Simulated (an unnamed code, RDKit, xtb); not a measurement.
# C4H5FO4: ranking a sample of isomers

Which of a sample of isomers of C4H5FO4 is the most stable in the gas at 298.15 K, and what are its properties? The sample is small against all isomers, and the most stable one of this formula need not be in it.

Plan: many cheap relaxations first (GFN2-xTB), then density-functional screening, relaxation at B3LYP-D3(BJ)/def2-SVP, vibrations (at GFN2-xTB) and a final energy. The numbers are computed, not measured.

### 1 Drawing up candidates

Isomers were taken from a list of plausible structures; this is a sample, not all of them. That gives 12 candidates.

```csv
label,SMILES,spin
c106,O=C(O)[C@@H]1OC[C@H](F)O1,singlet
c200,O=CO[C@@H]1OCO[C@@H]1F,singlet
c260,O=CO[C@]1(F)COCO1,singlet
c347,O=CO[C@@H]1OC[C@H](F)O1,singlet
c454,O=COCC(=O)OCF,singlet
c635,CC(=O)O[C@H](F)OC=O,singlet
c676,CO[C@]1(F)COC(=O)O1,singlet
c725,O=CC1(F)OCOCO1,singlet
c736,F[C@@H]1O[C@H]2CO[C@@H](O1)O2,singlet
c938,O=COC[C@H](F)C(=O)O,singlet
c951,O=COCO[C@]1(F)CO1,singlet
c974,C[C@H](F)OC(=O)OC=O,singlet
```

Candidates are built by distance geometry, with a force field where one applies, in up to four conformers (letters a to d).

### 2 Search with GFN2-xTB

All 36 starts are relaxed the same way. One of them, c200a (taken from a list of plausible isomers, embedded by distance geometry and MMFF94), in full:

start.xyz

```xyz
14
c200a
C     -0.322061    -2.699349     0.661427
C      0.921262    -1.082079    -0.502007
C      2.325023     0.640840    -0.829294
C      0.414201     0.186333     0.215869
F      0.970399     0.212202     1.546912
O     -1.346976    -2.186161     0.324690
O      0.928570    -2.279014     0.311657
O      2.247986    -0.746032    -0.918738
O      1.016787     1.233876    -0.421182
H     -0.251480    -3.627014     1.212358
H      0.376737    -1.231280    -1.381867
H      3.081334     0.931263    -0.045632
H      2.621112     1.082012    -1.775304
H     -0.641765     0.319718     0.298740
```

The run is started by

```sh
xtb start.xyz --gfn 2 --opt
```

Output (excerpt; [...] marks lines left out):

```text
* xtb version 6.7.1
[...]
          :  # basis functions                  41          :
[...]
          :  # electrons                        52          :
[...]
          :  Hamiltonian                  GFN2-xTB          :
[...]
          :  net charge                          0          :
          :  unpaired electrons                  0          :
[...]
   *** convergence criteria satisfied after 10 iterations ***
[...]
   *** GEOMETRY OPTIMIZATION CONVERGED AFTER 25 ITERATIONS ***
[...]
   *** convergence criteria satisfied after 3 iterations ***
[...]
         ::                     SUMMARY                     ::
         :::::::::::::::::::::::::::::::::::::::::::::::::::::
         :: total energy             -32.114453904168 Eh    ::
         :: gradient norm              0.000472913901 Eh/a0 ::
         :: HOMO-LUMO gap              4.974823766340 eV    ::
         ::.................................................::
         :: SCC energy               -32.309114307168 Eh    ::
         :: -> isotropic ES            0.089021821793 Eh    ::
         :: -> anisotropic ES          0.000721687484 Eh    ::
         :: -> anisotropic XC         -0.011938390411 Eh    ::
         :: -> dispersion             -0.009262166567 Eh    ::
         :: repulsion energy           0.194660402999 Eh    ::
         :: add. restraining           0.000000000000 Eh    ::
         :: total charge              -0.000000000000 e     ::
         :::::::::::::::::::::::::::::::::::::::::::::::::::::
[...]
        26        2.0000           -0.4498466             -12.2409 (HOMO)
        27                         -0.2670252              -7.2661 (LUMO)
[...]
     #   Z          covCN         q      C6AA      α(0)
     1   6          2.670     0.339    21.233     7.540
     2   6          3.740     0.240    16.962     5.876
     3   6          3.766     0.208    17.366     5.939
     4   6          3.646     0.265    16.831     5.896
     5   9          0.784    -0.234    11.593     4.022
     6   8          0.856    -0.356    20.818     6.117
     7   8          1.704    -0.241    17.994     5.727
     8   8          1.705    -0.290    18.813     5.856
     9   8          1.706    -0.288    18.788     5.852
    10   1          0.923     0.060     2.203     2.321
    11   1          0.924     0.072     2.066     2.248
    12   1          0.923     0.059     2.212     2.326
    13   1          0.924     0.090     1.878     2.143
    14   1          0.924     0.076     2.024     2.225
[...]
     #   Z sym  total        # sym  WBO       # sym  WBO       # sym  WBO
 ---------------------------------------------------------------------------
     1   6      3.908 --     6      1.824     7      1.141    10      0.914
     2   6      3.921 --     8      1.018    11      0.950     7      0.937
                             4      0.922
     3   6      3.903 --     8      0.970     9      0.967    13      0.963
                            12      0.960
     4   6      3.897 --     9      1.027    14      0.951     5      0.930
                             2      0.922
     5   9      1.030 --     4      0.930
     6   8      2.083 --     1      1.824     7      0.186
     7   8      2.337 --     1      1.141     2      0.937     6      0.186
     8   8      2.122 --     2      1.018     3      0.970
     9   8      2.132 --     4      1.027     3      0.967
    10   1      0.996 --     1      0.914
[...]
molecular dipole:
                 x           y           z       tot (Debye)
 q only:        0.621       0.170      -0.477
   full:        0.672       0.092      -0.440       2.055
molecular quadrupole (traceless):
[...]
          | TOTAL ENERGY              -32.114453904168 Eh   |
          | GRADIENT NORM               0.000472913901 Eh/α |
          | HOMO-LUMO GAP               4.974823766340 eV   |
           -------------------------------------------------
[...]
```

### 3 Distinct minima at GFN2-xTB

36 of the 36 relaxations converged; 7 ended on a minimum already found. 29 distinct structures remain, the lowest 22 here:

```csv
label,start,SMILES after,spin,energy (kcal/mol)
c676b,drawn,CO[C@]1(F)COC(=O)O1,singlet,0.0
c676c,drawn,CO[C@]1(F)COC(=O)O1,singlet,5.0
c736b,drawn,F[C@@H]1O[C@H]2CO[C@@H](O1)O2,singlet,6.7
c974a,drawn,C[C@H](F)OC(=O)OC=O,singlet,16.7
c347c,drawn,O=CO[C@@H]1OC[C@H](F)O1,singlet,18.1
c635a,drawn,CC(=O)O[C@H](F)OC=O,singlet,20.3
c106a,drawn,O=C(O)[C@@H]1OC[C@H](F)O1,singlet,21.4
c106b,drawn,O=C(O)[C@@H]1OC[C@H](F)O1,singlet,21.9
c260c,drawn,O=CO[C@]1(F)COCO1,singlet,22.6
c260b,drawn,O=CO[C@]1(F)COCO1,singlet,22.8
c260a,drawn,O=CO[C@]1(F)COCO1,singlet,22.9
c200a,drawn,O=CO[C@@H]1OCO[C@@H]1F,singlet,25.3
c200b,drawn,O=CO[C@@H]1OCO[C@@H]1F,singlet,25.4
c454a,drawn,O=COCC(=O)OCF,singlet,27.8
c454b,drawn,O=COCC(=O)OCF,singlet,27.9
c454c,drawn,O=COCC(=O)OCF,singlet,28.1
c938c,drawn,O=COC[C@H](F)C(=O)O,singlet,28.5
c454d,drawn,O=COCC(=O)OCF,singlet,28.7
c938b,drawn,O=COC[C@H](F)C(=O)O,singlet,29.4
c938a,drawn,O=COC[C@H](F)C(=O)O,singlet,29.4
c938d,drawn,O=COC[C@H](F)C(=O)O,singlet,29.7
c725b,drawn,O=CC1(F)OCOCO1,singlet,39.2
```

### 4 Second filter: single points

A choice of the minima (the low ones first, few conformers of a pattern, up to a cap) and the lowest that fell apart get a single point at r2SCAN-D4/def2-SVP on the tight-binding geometry, and one at HF/STO-3G for comparison. The lowest singlets are also tried as triplets at the same geometry (label ending in t). Within 30 kcal/mol but not screened, among others: c260a, c454c, c454d, c938a, c938d. The first, c676b:

input.yaml

```yaml
crystal:
  periodic: [false, false, false]
  atoms:
    - {symbol: C, position_ang: [3.068474, -0.686828, 1.683372]}
    - {symbol: C, position_ang: [1.270677, 0.290193, 0.525610]}
    - {symbol: C, position_ang: [-0.124852, 0.038334, -0.084403]}
    - {symbol: C, position_ang: [1.282219, 0.805991, -1.681860]}
    - {symbol: F, position_ang: [1.207225, 1.344707, 1.421419]}
    - {symbol: O, position_ang: [1.746098, -0.807542, 1.140611]}
    - {symbol: O, position_ang: [0.026841, 0.414126, -1.431676]}
    - {symbol: O, position_ang: [1.696039, 1.161202, -2.726360]}
    - {symbol: O, position_ang: [2.039153, 0.727674, -0.549288]}
    - {symbol: H, position_ang: [3.089522, 0.079175, 2.459768]}
    - {symbol: H, position_ang: [3.779898, -0.438935, 0.894859]}
    - {symbol: H, position_ang: [3.289646, -1.662118, 2.105527]}
    - {symbol: H, position_ang: [-0.883748, 0.660081, 0.396478]}
    - {symbol: H, position_ang: [-0.386482, -1.019782, -0.010344]}
basis:
  gaussian:
    orbitals: def2-SVP
hamiltonian:
  xc: {name: r2SCAN}
  dispersion: d4
scf:
  lower_state_search: "off"
```

The run is started by

```sh
dft run input.yaml --threads 4 --pin off --max-ram 7830MiB --events-out events.jsonl --progress --plain --runs-dir runs
```

Output (excerpt; [...] marks lines left out):

```text
Warning: RAYON_NUM_THREADS=4 ignored (pool sized by the plan → 4); use --threads N
Functional definition: r2SCAN
  name "r2SCAN"
[...]
1642 factors; their error is unknown
[...]
mean field -15115.70629374 eV, -555.4919605011 hartree, gradient 9.0e-6 eV, S^2 0.000000; 0 other end points of the search recorded, 0 dependent functions left out
reference -15115.70630246 eV, -555.4919608216 hartree; 35, 35 occupied and 116, 116 virtual orbitals, 1642 factors
Total energy: -15115.79192113 eV, -555.4951072498 hartree
Checks for a lower state left out: stability, starts, cluster_reference, orbital_swaps, neighbouring_geometries, increment
```

Run time: 2.3 s. Hardware: 4 threads of Arm Neoverse V1, shared host; peak memory 0.21 GiB.

Relative energies in kcal/mol, each column from its lowest structure that stays in one piece:

```csv
label,SMILES,spin,GFN2-xTB,HF/STO-3G,r2SCAN-D4/def2-SVP
c635a,CC(=O)O[C@H](F)OC=O,singlet,20.3,41.9,0.0
c974a,C[C@H](F)OC(=O)OC=O,singlet,16.7,41.7,2.2
c676b,CO[C@]1(F)COC(=O)O1,singlet,0.0,11.8,2.9
c676c,CO[C@]1(F)COC(=O)O1,singlet,5.0,15.6,7.0
c938c,O=COC[C@H](F)C(=O)O,singlet,28.5,61.6,7.4
c938b,O=COC[C@H](F)C(=O)O,singlet,29.4,62.1,7.8
c454b,O=COCC(=O)OCF,singlet,27.9,54.7,11.7
c454a,O=COCC(=O)OCF,singlet,27.8,55.8,12.9
c106a,O=C(O)[C@@H]1OC[C@H](F)O1,singlet,21.4,32.0,15.4
c106b,O=C(O)[C@@H]1OC[C@H](F)O1,singlet,21.9,32.3,16.0
c347c,O=CO[C@@H]1OC[C@H](F)O1,singlet,18.1,24.3,18.1
c260b,O=CO[C@]1(F)COCO1,singlet,22.8,26.8,20.4
c260c,O=CO[C@]1(F)COCO1,singlet,22.6,24.9,22.7
c200a,O=CO[C@@H]1OCO[C@@H]1F,singlet,25.3,31.2,22.9
c200b,O=CO[C@@H]1OCO[C@@H]1F,singlet,25.4,31.4,23.6
c736b,F[C@@H]1O[C@H]2CO[C@@H](O1)O2,singlet,6.7,0.0,25.5
c974at,C[C@H](F)OC(=O)OC=O,triplet,–,–,111.1
c635at,CC(=O)O[C@H](F)OC=O,triplet,–,–,121.0
c676bt,CO[C@]1(F)COC(=O)O1,triplet,–,–,157.2
```

Measured from c635a, GFN2-xTB misplaces c736b by 39 kcal/mol against r2SCAN-D4/def2-SVP, so minima dropped on its energies alone could hide the lowest isomer.

### 5 Refinement at B3LYP-D3(BJ)/def2-SVP

6 candidates are relaxed at B3LYP-D3(BJ)/def2-SVP (chosen among the lowest in one piece, one conformer a pattern). The first, c635a:

input.yaml

```yaml
crystal:
  periodic: [false, false, false]
  atoms:
    - {symbol: C, position_ang: [0.162619, 0.212926, 1.870170]}
    - {symbol: C, position_ang: [0.174342, -0.993464, 0.990194]}
    - {symbol: C, position_ang: [1.099594, -1.821998, -0.990821]}
    - {symbol: C, position_ang: [-0.397911, -2.988062, -2.365716]}
    - {symbol: F, position_ang: [2.232316, -1.602328, -1.691756]}
    - {symbol: O, position_ang: [-0.413966, -2.019445, 1.156945]}
    - {symbol: O, position_ang: [0.984081, -0.782336, -0.093092]}
    - {symbol: O, position_ang: [0.015159, -1.808564, -1.867126]}
    - {symbol: O, position_ang: [0.083919, -4.049646, -2.147736]}
    - {symbol: H, position_ang: [1.170387, 0.401604, 2.232749]}
    - {symbol: H, position_ang: [-0.151214, 1.078465, 1.292186]}
    - {symbol: H, position_ang: [-0.511447, 0.050009, 2.705114]}
    - {symbol: H, position_ang: [1.186823, -2.805372, -0.494202]}
    - {symbol: H, position_ang: [-1.264299, -2.789930, -3.012527]}
basis:
  gaussian:
    orbitals: def2-SVP
magnetization:
  spin_polarized: false
hamiltonian:
  xc: {name: B3LYP}
  dispersion: d3bj
scf:
  lower_state_search: off
relax:
  f_tol: 0.006
```

The run is started by

```sh
dft run input.yaml --threads 4 --pin off --max-ram 7830MiB --events-out events.jsonl --progress --plain --runs-dir runs
```

Output (excerpt; [...] marks lines left out):

```text
Warning: RAYON_NUM_THREADS=4 ignored (pool sized by the plan → 4); use --threads N
[...]
Functional definition: B3LYP
  name "B3LYP"
[...]
1641 factors; integrals over basis functions are off by at most 2.6e-4 eV
[...]
mean field -15123.30620081 eV, -555.7712519346 hartree, gradient 3.9e-6 eV, S^2 0.000000; 0 other end points of the search recorded, 0 dependent functions left out
[...]
reference -15123.30645001 eV, -555.7712610927 hartree; 35, 35 occupied and 116, 116 virtual orbitals, 1641 factors
relax step   1: F+E_penalty+E_count = -15123.78388858 eV  Δ(F+E_penalty+E_count) = +0.000e0 eV  max|allowed force component| = 8.120e-1 eV/Å  Δτ_max = 0.0000 Å  (18 SCF iters, accepted)
[...]
relax step   4: F+E_penalty+E_count = -15123.81856331 eV  Δ(F+E_penalty+E_count) = +8.441e-4 eV  max|allowed force component| = 1.613e-1 eV/Å  Δτ_max = 0.0140 Å  (21 SCF iters, rejected (line search))
[...]
Atom 5 at    -0.443849    -2.024479     1.071783 Å, force    -0.000498    -0.000800    -0.000823 eV/Å
Atom 6 at     1.051788    -0.797438    -0.086062 Å, force    -0.000069    -0.000097     0.001040 eV/Å
Atom 7 at     0.075573    -1.781679    -1.861916 Å, force     0.003133     0.000908    -0.001342 eV/Å
Atom 8 at     0.026583    -4.041225    -2.092341 Å, force     0.000789     0.001121    -0.000078 eV/Å
Atom 9 at     1.145941     0.419533     2.224643 Å, force     0.000131     0.000223    -0.001137 eV/Å
Atom 10 at    -0.202274     1.071201     1.277746 Å, force    -0.000572     0.001225     0.000484 eV/Å
Atom 11 at    -0.547018     0.000624     2.685556 Å, force    -0.000161    -0.000481    -0.000325 eV/Å
Atom 12 at     1.244006    -2.820608    -0.517289 Å, force     0.000238    -0.001892     0.000751 eV/Å
Atom 13 at    -1.341801    -2.745615    -2.904087 Å, force     0.001549    -0.000360     0.000276 eV/Å
Dipole moment:    -0.129541     0.524798     0.198067 e Å
Checks for a lower state left out: stability, starts, cluster_reference, orbital_swaps, neighbouring_geometries, increment
```

Run time: 36 s. Hardware: 4 threads of Arm Neoverse V1, shared host; peak memory 0.41 GiB.

Energy change by step (eV): 0.0000, -0.0318, -0.0355, -0.0347, -0.0364, -0.0367, -0.0369, -0.0371, -0.0375, -0.0375, -0.0373, -0.0370, -0.0376, -0.0376.

After the run. Bond lengths: C1–C2 1.501 Å, C3–F5 1.343 Å, C2–O6 1.201 Å, C2–O7 1.369 Å, C3–O7 1.391 Å, C3–O8 1.402 Å, C4–O8 1.358 Å, C4–O9 1.194 Å, C1–H10 1.100 Å, C1–H11 1.101 Å, C1–H12 1.096 Å, C3–H13 1.098 Å, C4–H14 1.109 Å. Some angles: C1–C2–O6 127.0°, C1–C2–O7 110.6°, O6–C2–O7 122.5°, F5–C3–O7 106.5°, F5–C3–O8 109.1°, O7–C3–O8 107.5°, C2–O7–C3 116.3°, C3–O8–C4 117.5°, O8–C4–O9 125.6°, C2–C1–H10 109.9°.

### 6 After refinement

```csv
label,spin,r2SCAN-D4/def2-SVP (kcal/mol),"B3LYP-D3(BJ)/def2-SVP, relaxed (kcal/mol)",time
c635a,singlet,0.0,0.0,36 s
c974a,singlet,2.2,2.2,49 s
c676b,singlet,2.9,4.7,36 s
c938c,singlet,7.4,6.3,26 s
c454b,singlet,11.7,10.2,44 s
c106a,singlet,15.4,16.4,35 s
```

c635a: Bond lengths: C1–C2 1.501 Å, C3–F5 1.343 Å, C2–O6 1.201 Å, C2–O7 1.369 Å, C3–O7 1.391 Å, C3–O8 1.402 Å, C4–O8 1.358 Å, C4–O9 1.194 Å, C1–H10 1.100 Å, C1–H11 1.101 Å, C1–H12 1.096 Å, C3–H13 1.098 Å, C4–H14 1.109 Å. Some angles: C1–C2–O6 127.0°, C1–C2–O7 110.6°, O6–C2–O7 122.5°, F5–C3–O7 106.5°, F5–C3–O8 109.1°, O7–C3–O8 107.5°, C2–O7–C3 116.3°, C3–O8–C4 117.5°, O8–C4–O9 125.6°, C2–C1–H10 109.9°.

c974a: Bond lengths: C1–C2 1.505 Å, C2–F5 1.368 Å, C2–O6 1.420 Å, C3–O6 1.340 Å, C3–O7 1.191 Å, C3–O8 1.372 Å, C4–O8 1.377 Å, C4–O9 1.187 Å, C1–H10 1.099 Å, C1–H11 1.100 Å, C1–H12 1.099 Å, C2–H13 1.100 Å, C4–H14 1.108 Å. Some angles: C1–C2–F5 110.4°, C1–C2–O6 108.0°, F5–C2–O6 107.7°, C2–O6–C3 116.8°, O6–C3–O7 127.5°, O6–C3–O8 106.5°, O7–C3–O8 126.0°, C3–O8–C4 120.8°, O8–C4–O9 125.9°, C1–C2–H13 114.0°.

c676b: Bond lengths: C2–C3 1.531 Å, C2–F5 1.374 Å, C1–O6 1.430 Å, C2–O6 1.350 Å, C3–O7 1.420 Å, C4–O7 1.352 Å, C4–O8 1.184 Å, C2–O9 1.407 Å, C4–O9 1.371 Å, C1–H10 1.100 Å, C1–H11 1.101 Å, C1–H12 1.096 Å, C3–H13 1.098 Å, C3–H14 1.099 Å. Some angles: C2–C3–O7 103.8°, C3–C2–F5 111.0°, C3–C2–O6 111.6°, C3–C2–O9 104.0°, F5–C2–O6 110.6°, F5–C2–O9 106.5°, O6–C2–O9 112.9°, C1–O6–C2 116.2°, C3–O7–C4 110.8°, O7–C4–O8 125.8°.

c938c: Bond lengths: C2–C3 1.537 Å, C3–C4 1.521 Å, C3–F5 1.376 Å, C1–O6 1.199 Å, C1–O7 1.344 Å, C2–O7 1.425 Å, C4–O8 1.204 Å, C4–O9 1.338 Å, C1–H10 1.108 Å, C2–H11 1.100 Å, C2–H12 1.098 Å, C3–H13 1.100 Å, O9–H14 0.973 Å. Some angles: C2–C3–C4 110.9°, C2–C3–F5 106.6°, C4–C3–F5 111.9°, C3–C2–O7 112.9°, C3–C4–O8 122.6°, C3–C4–O9 112.9°, O8–C4–O9 124.4°, O6–C1–O7 125.3°, C1–O7–C2 116.8°, C2–C3–H13 110.3°.

### 7 Harmonic analysis of the finalists

The lowest few in one piece go on as finalists (c106a drops out). In this search the thermal terms come from GFN2-xTB at its own nearest minimum. The first, c635a:

start.xyz

```xyz
14
c635a
C      0.135847     0.194045     1.850543
C      0.179955    -1.005696     0.949313
C      1.180968    -1.837343    -1.001429
C     -0.432680    -2.960202    -2.307160
F      2.297365    -1.589259    -1.704918
O     -0.443849    -2.024479     1.071783
O      1.051788    -0.797438    -0.086062
O      0.075573    -1.781679    -1.861916
O      0.026583    -4.041225    -2.092341
H      1.145941     0.419533     2.224643
H     -0.202274     1.071201     1.277746
H     -0.547018     0.000624     2.685556
H      1.244006    -2.820608    -0.517289
H     -1.341801    -2.745615    -2.904087
```

The run is started by

```sh
xtb start.xyz --gfn 2 --ohess tight
```

Output (excerpt; [...] marks lines left out):

```text
* xtb version 6.7.1
[...]
          :  # basis functions                  41          :
[...]
          :  # electrons                        52          :
[...]
          :  Hamiltonian                  GFN2-xTB          :
[...]
          :  net charge                          0          :
          :  unpaired electrons                  0          :
[...]
   *** convergence criteria satisfied after 11 iterations ***
[...]
   *** GEOMETRY OPTIMIZATION CONVERGED AFTER 11 ITERATIONS ***
[...]
   *** convergence criteria satisfied after 3 iterations ***
[...]
         ::                     SUMMARY                     ::
         :::::::::::::::::::::::::::::::::::::::::::::::::::::
         :: total energy             -32.122447845342 Eh    ::
         :: gradient norm              0.000194602377 Eh/a0 ::
         :: HOMO-LUMO gap              4.903449174816 eV    ::
         ::.................................................::
         :: SCC energy               -32.356952337904 Eh    ::
         :: -> isotropic ES            0.096648400917 Eh    ::
         :: -> anisotropic ES         -0.001792826576 Eh    ::
         :: -> anisotropic XC         -0.009648032714 Eh    ::
         :: -> dispersion             -0.008541708742 Eh    ::
         :: repulsion energy           0.234504492562 Eh    ::
         :: add. restraining           0.000000000000 Eh    ::
         :: total charge              -0.000000000000 e     ::
         :::::::::::::::::::::::::::::::::::::::::::::::::::::
[...]
        26        2.0000           -0.4584691             -12.4756 (HOMO)
        27                         -0.2782708              -7.5721 (LUMO)
[...]
molecular dipole:
                 x           y           z       tot (Debye)
 q only:       -0.297       1.119       0.610
   full:       -0.336       1.238       0.554       3.552
molecular quadrupole (traceless):
[...]
          | TOTAL ENERGY              -32.122447845345 Eh   |
          | TOTAL ENTHALPY            -32.019406820680 Eh   |
          | TOTAL FREE ENERGY         -32.065834502038 Eh   |
          | GRADIENT NORM               0.000194676614 Eh/α |
[...]
```

Hardware: 4 threads of Arm Neoverse V1, shared host.

### 8 Zero-point energy and free-energy terms

As xtb prints them, at 298.15 K, with its own treatment of low modes:

```csv
label,SMILES,spin,lowest mode (cm⁻¹),zero-point (kcal/mol),G − E (kcal/mol)
c635a,CC(=O)O[C@H](F)OC=O,singlet,25,58.0,35.5
c974a,C[C@H](F)OC(=O)OC=O,singlet,27,58.2,36.0
c676b,CO[C@]1(F)COC(=O)O1,singlet,75,59.4,38.4
c938c,O=COC[C@H](F)C(=O)O,singlet,25,58.5,36.6
c454b,O=COCC(=O)OCF,singlet,14,58.4,36.2
```

(Part 1 of 2 ends here.)
